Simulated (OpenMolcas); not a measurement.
**C2H4BCl (SMILES C=CBCl), step by step**

We compute a single-point energy (HF/ANO-RCC-MB), then the energy (CASSCF(2,2)/ANO-RCC-VDZP), then an energy scan (CASPT2(2,2)/ANO-RCC-VDZP), then the energy along one coordinate (SC-NEVPT2(2,2)/ANO-RCC-VDZP), then the energy along one coordinate (MC-PDFT[tPBE](2,2)/ANO-RCC-VDZP) of C2H4BCl. 

Program for the calculation: OpenMolcas 26.06.

### Step 1. The system as given

The species is C2H4BCl (8 atoms), meant as a singlet with charge 0. As SMILES, `C=CBCl`. The coordinates come from a PBE0-D4/def2-TZVP relaxation. This is one conformer, not always the lowest.

Bond lengths: C1–C2 1.337 Å, C2–B3 1.531 Å, B3–Cl4 1.750 Å, C1–H5 1.086 Å, C1–H6 1.086 Å, C2–H7 1.088 Å, B3–H8 1.194 Å. Angles: C1–C2–B3 119.9°, C2–B3–Cl4 121.0°, C1–C2–H7 118.9°, B3–C2–H7 121.2°, C2–C1–H5 120.8°, C2–C1–H6 122.7°, C2–B3–H8 121.9°, Cl4–B3–H8 117.1°, H5–C1–H6 116.4°.

### Step 2. The energy at HF/ANO-RCC-MB (DKH2) (run 1)

File coord.xyz:

```xyz
8

C      0.357400     1.219900    -0.260000
C      0.353800     0.057700     0.401100
B     -0.528600    -1.094400    -0.086400
Cl    -0.555100    -2.627600     0.756600
H     -0.259700     1.360400    -1.142800
H      0.965100     2.067000     0.044900
H      0.984000    -0.048700     1.281300
H     -1.225000    -0.991500    -1.050400
```

File step1.input:

```
&GATEWAY
Coord=coord.xyz
Basis=ANO-RCC-MB
Group=NoSym
&SEWARD
&SCF
PrOrbitals=0
&LOCALISATION
Occupied
Freeze
Pipek-Mezey
&LOCALISATION
FileOrb=$Project.LocOrb
Virtual
Pipek-Mezey
```

Command:

```bash
$ export MOLCAS_MEM=1860
$ pymolcas step1.input > step1.log
```

The log of the run:

```text
--- Start Module: gateway ---
[...]
--- Stop Module: gateway /rc=_RC_ALL_IS_WELL_ ---
[...]
      Basis functions           28
[...]
       Convergence after  10 Iterations
[...]
::    Total SCF energy                               -563.5482382355
[...]
      Total spin, S                                     0.0000000000
[...]
      Total electronic charge=   38.000000
      Total            charge=   -0.000000
[...]
      Dipole Moment (debye):
      Origin of the operator (angstrom)=   -0.2193   -1.1647    0.3557
                   X=  5.8890E-01               Y=  2.4233E+00               Z= -6.2192E-01           Total=  2.5702E+00
      Quadrupole Moment (debye*angstrom):
[...]
--- Start Module: localisation ---
[...]
--- Stop Module: localisation /rc=_RC_ALL_IS_WELL_ ---
--- Start Module: localisation ---
[...]
--- Stop Module: localisation /rc=_RC_ALL_IS_WELL_ ---
[...]
```

Wall time 2 s (1 thread of Intel Xeon 6975P-C (Granite Rapids), shared host); peak memory 0.38 GiB.

### Step 3. The energy at CASSCF(2,2)/ANO-RCC-VDZP (DKH2, RICD fitting) (run 2)

coord.xyz is that of step 2.

File step2.inp:

```
&GATEWAY
  COORD=coord.xyz
  BASIS=ANO-RCC-MB
  GROUP=NoSym

&SEWARD

&RASSCF
  FILEORB=$CurrDir/step1.LocOrb
  ALTER=2
  1 12 19
  1 20 26
  SPIN=1
  NACTEL=2 0 0
  INACTIVE=18
  RAS2=2
  ORBLISTING=Nothing
>>> COPY $Project.RunFile RUNFIL1
>>> COPY $Project.RasOrb INPORB

&GATEWAY
  COORD=coord.xyz
  BASIS=ANO-RCC-VDZP
  GROUP=NoSym
  RICD

&SEWARD
>>> COPY $Project.RunFile RUNFIL2

&EXPBAS

&RASSCF
  FILEORB=$Project.ExpOrb
  SPIN=1
  NACTEL=2 0 0
  INACTIVE=18
  RAS2=2
  ORBLISTING=Nothing
  ORBAPPEAR=Compact
```

Command:

```bash
$ export MOLCAS_MEM=1860
$ pymolcas step2.inp > step2.log
```

The log of the run:

```text
--- Start Module: gateway ---
[...]
      Basis functions           28
[...]
      Number of active orbitals                  2
[...]
      Spin quantum number                      0.0
[...]
      Active orbitals                            2
[...]
      Number of CSFs                             3
[...]
      Number of root(s) required                 1
[...]
      Convergence after  8 iterations
[...]
      printout of CI-coefficients larger than  0.05 for root  1
      energy=    -563.560269
      conf/sym  11     Coeff  Weight
             1  20   0.99604 0.99210
             3  02  -0.08889 0.00790
      Natural orbitals and occupation numbers for root  1
      sym 1:   1.984198   0.015802
      ************************************************************************************************************************
      *                                                    Final results                                                     *
[...]
::    RASSCF root number  1 Total energy:   -563.56026910
[...]
      Basis functions           80
[...]
      Convergence after 12 iterations
[...]
      Natural orbitals and occupation numbers for root  1
      sym 1:   1.983768   0.016232
      ************************************************************************************************************************
      *                                                    Final results                                                     *
[...]
::    RASSCF root number  1 Total energy:   -563.78242908
[...]
      Total electronic charge=   38.000000
      Total            charge=   -0.000000
[...]
      Dipole Moment (debye):
      Origin of the operator (angstrom)=   -0.2193   -1.1647    0.3557
                   X=  5.1608E-01               Y=  2.2144E+00               Z= -5.9696E-01           Total=  2.3508E+00
      Quadrupole Moment (debye*angstrom):
[...]
```

It took 5.4 s on 1 thread of Intel Xeon 6975P-C (Granite Rapids), shared host; peak memory 0.38 GiB.

### Step 4. The energy along one coordinate at CASPT2(2,2)/ANO-RCC-VDZP (DKH2, RICD fitting, ipea shift 0.25 Eh, pt2 variant SS) (run 3)

File step3.inp:

```
>>> EXPORT MOLCAS_PRINT=2
>>> COPY $CurrDir/step2.RasOrb $Project.RasOrb
>>> ForEach K in (1, 2, 3, 4, 5, 6, 7, 8, 9)

&GATEWAY
  Coord = $CurrDir/point$K.xyz
  Basis = ANO-RCC-VDZP
  Group = NoSym
  RICD

&SEWARD

&RASSCF
  FileOrb = $Project.RasOrb
  Spin = 1
  Nactel = 2 0 0
  Inactive = 18
  Ras2 = 2
  OrbListing = Nothing
  OrbAppear = Compact

&CASPT2
  Imaginary = 0.2
  Frozen = 8
>>> EndDo
```

Command:

```bash
$ export MOLCAS_MEM=1860
$ pymolcas step3.inp > step3.log
```

The log of the run:

```text
[...]
      Basis functions           80
[...]
      Number of active orbitals                  2
[...]
      Spin quantum number                      0.0
[...]
      Active orbitals                            2
[...]
      Number of CSFs                             3
[...]
      Number of root(s) required                 1
[...]
      Convergence after  9 iterations
[...]
      printout of CI-coefficients larger than  0.05 for root  1
      energy=    -563.772560
      conf/sym  11     Coeff  Weight
             1  20   0.99717 0.99434
             3  02  -0.07524 0.00566
      Natural orbitals and occupation numbers for root  1
      sym 1:   1.988677   0.011323
      ************************************************************************************************************************
      *                                                    Final results                                                     *
[...]
::    RASSCF root number  1 Total energy:   -563.77255977
[...]
::    CASPT2 Root  1     Total energy:   -564.25836775
[...]
      Convergence after  9 iterations
[...]
      Natural orbitals and occupation numbers for root  1
      sym 1:   1.983752   0.016248
      ************************************************************************************************************************
      *                                                    Final results                                                     *
[...]
      Convergence after 11 iterations
[...]
      Convergence after 10 iterations
[...]
      Convergence after 10 iterations
[...]
::    RASSCF root number  1 Total energy:   -563.63773689
[...]
::    CASPT2 Root  1     Total energy:   -564.11441981
[...]
      Convergence after 11 iterations
[...]
::    RASSCF root number  1 Total energy:   -563.62674922
[...]
      Reference weight:           0.84031
[...]
::    CASPT2 Root  1     Total energy:   -564.10114228
[...]
```

Wall time 34 s (1 thread of Intel Xeon 6975P-C (Granite Rapids), shared host); peak memory 0.085 GiB.

The scan, from its lowest point:

```csv
H8–B3 (Å),energy (kJ/mol)
1.074,23.8
1.194,0.0
1.313,11.5
1.492,60.8
1.731,145.4
2.029,244.3
2.387,333.4
2.865,401.8
3.581,436.6
```

### Step 5. An energy scan at SC-NEVPT2(2,2)/ANO-RCC-VDZP (DKH2, RICD fitting, pt2 variant SC-NEVPT2) (run 4)

File step4.inp:

```
>>> EXPORT MOLCAS_PRINT=2
>>> COPY $CurrDir/step2.RasOrb $Project.RasOrb
>>> ForEach K in (1, 2, 3, 4, 5, 6, 7, 8, 9)
&GATEWAY
Coord=$CurrDir/point$K.xyz
Basis=ANO-RCC-VDZP
Group=NoSym
RICD
&SEWARD
&RASSCF
FileOrb=$Project.RasOrb
Spin=1
Nactel=2 0 0
Inactive=18
Ras2=2
OrbListing=Nothing
OrbAppear=Compact
&CASPT2
SC-NEVPT2
Frozen=8
>>> EndDo
```

Command:

```bash
$ export MOLCAS_MEM=1860
$ pymolcas step4.inp > step4.log
```

The log of the run:

```text
--- Start Module: gateway ---
[...]
      Basis functions           80
[...]
      Number of active orbitals                  2
[...]
      Spin quantum number                      0.0
[...]
      Active orbitals                            2
[...]
      Number of CSFs                             3
[...]
      Number of root(s) required                 1
[...]
      Convergence after  9 iterations
[...]
      printout of CI-coefficients larger than  0.05 for root  1
      energy=    -563.772560
      conf/sym  11     Coeff  Weight
             1  20   0.99717 0.99434
             3  02  -0.07524 0.00566
      Natural orbitals and occupation numbers for root  1
      sym 1:   1.988677   0.011323
      ************************************************************************************************************************
      *                                                    Final results                                                     *
[...]
::    RASSCF root number  1 Total energy:   -563.77255977
[...]
::    SC-NEVPT2 Root  1     Total energy:   -564.25368316
[...]
      Convergence after  9 iterations
[...]
      Natural orbitals and occupation numbers for root  1
      sym 1:   1.983752   0.016248
      ************************************************************************************************************************
      *                                                    Final results                                                     *
[...]
      Convergence after 11 iterations
[...]
      Convergence after 10 iterations
[...]
      Convergence after 10 iterations
[...]
::    RASSCF root number  1 Total energy:   -563.63773689
[...]
::    SC-NEVPT2 Root  1     Total energy:   -564.11147346
[...]
      Convergence after 11 iterations
[...]
::    RASSCF root number  1 Total energy:   -563.62674922
[...]
::    SC-NEVPT2 Root  1     Total energy:   -564.09869702
[...]
```

Run time: 32 s. Hardware: 1 thread of Intel Xeon 6975P-C (Granite Rapids), shared host; peak memory 0.085 GiB.

The scan, from its lowest point:

```csv
H8–B3 (Å),energy (kJ/mol)
1.074,24.7
1.194,0.0
1.313,10.8
1.492,59.1
1.731,142.8
2.029,241.2
2.387,330.2
2.865,398.1
3.581,431.7
```

### Step 6. An energy scan at MC-PDFT[tPBE](2,2)/ANO-RCC-VDZP (DKH2, RICD fitting) (run 5)

File step5.inp:

```
* C2H4BCl MC-PDFT
>>> COPY $CurrDir/step2.RasOrb $Project.RasOrb
>>> ForEach K in (1, 2, 3, 4, 5, 6, 7, 8, 9)

&GATEWAY
 Coord = $CurrDir/point$K.xyz
 Basis = ANO-RCC-VDZP
 Group = NoSym
 RICD

&SEWARD

&RASSCF
 FileOrb = $Project.RasOrb
 Spin = 1
 Nactel = 2 0 0
 Inactive = 18
 Ras2 = 2
 OrbListing = Nothing
 OrbAppear = Compact

&MCPDFT
 KSDFT = T:PBE
>>> EndDo
```

Command:

```bash
$ export MOLCAS_MEM=1860
$ pymolcas step5.inp > step5.log
```

The log of the run:

```text
--- Start Module: gateway ---
[...]
      Basis functions           80
[...]
      Number of active orbitals                  2
[...]
      Spin quantum number                      0.0
[...]
      Active orbitals                            2
[...]
      Number of CSFs                             3
[...]
      Number of root(s) required                 1
[...]
      Convergence after  9 iterations
[...]
      printout of CI-coefficients larger than  0.05 for root  1
      energy=    -563.772560
      conf/sym  11     Coeff  Weight
             1  20   0.99717 0.99434
             3  02  -0.07524 0.00566
      Natural orbitals and occupation numbers for root  1
      sym 1:   1.988677   0.011323
      ************************************************************************************************************************
      *                                                    Final results                                                     *
[...]
::    RASSCF root number  1 Total energy:   -563.77255977
[...]
::    MCPDFT root number  1 Total energy:   -564.81480549
[...]
      Convergence after  9 iterations
[...]
      Natural orbitals and occupation numbers for root  1
      sym 1:   1.983752   0.016248
      ************************************************************************************************************************
      *                                                    Final results                                                     *
[...]
      Convergence after 11 iterations
[...]
      Convergence after 10 iterations
[...]
      Convergence after 10 iterations
[...]
::    RASSCF root number  1 Total energy:   -563.63773689
[...]
::    MCPDFT root number  1 Total energy:   -564.66501767
[...]
      Convergence after 11 iterations
[...]
::    RASSCF root number  1 Total energy:   -563.62674922
[...]
::    MCPDFT root number  1 Total energy:   -564.65057411
[...]
```

Wall time 36 s (1 thread of Intel Xeon 6975P-C (Granite Rapids), shared host); peak memory 0.085 GiB.

The scan, from its lowest point:

```csv
H8–B3 (Å),energy (kJ/mol)
1.074,23.8
1.194,0.0
1.313,11.0
1.492,59.1
1.731,143.2
2.029,244.2
2.387,339.5
2.865,417.1
3.581,455.0
```

### Step 7. Summary of results

| quantity | value |
| --- | --- |
| run 1, HF/ANO-RCC-MB: total energy | -563.54824 Eh |
| run 1, HF/ANO-RCC-MB: dipole moment | 2.57 D |
| run 1, HF/ANO-RCC-MB: HOMO energy | -12.35 eV |
| run 1, HF/ANO-RCC-MB: LUMO energy | 0.84 eV |
| run 1, HF/ANO-RCC-MB: HOMO–LUMO gap | 13.19 eV |
| run 2, CASSCF(2,2)/ANO-RCC-VDZP: total energy | -563.78243 Eh |
| run 2, CASSCF(2,2)/ANO-RCC-VDZP: dipole moment (CASSCF density) | 2.35 D |
| run 3, CASPT2(2,2)/ANO-RCC-VDZP: lowest energy of the scan | -564.26744 Eh |
| run 4, SC-NEVPT2(2,2)/ANO-RCC-VDZP: lowest energy of the scan | -564.26311 Eh |
| run 5, MC-PDFT[tPBE](2,2)/ANO-RCC-VDZP: lowest energy of the scan | -564.82388 Eh |

Mulliken charges (run 1, HF/ANO-RCC-MB) run from -0.32 on C2 to +0.22 on B3. Mulliken charges (run 2, CASSCF(2,2)/ANO-RCC-VDZP) run from -0.23 on Cl4 to +0.23 on C1.
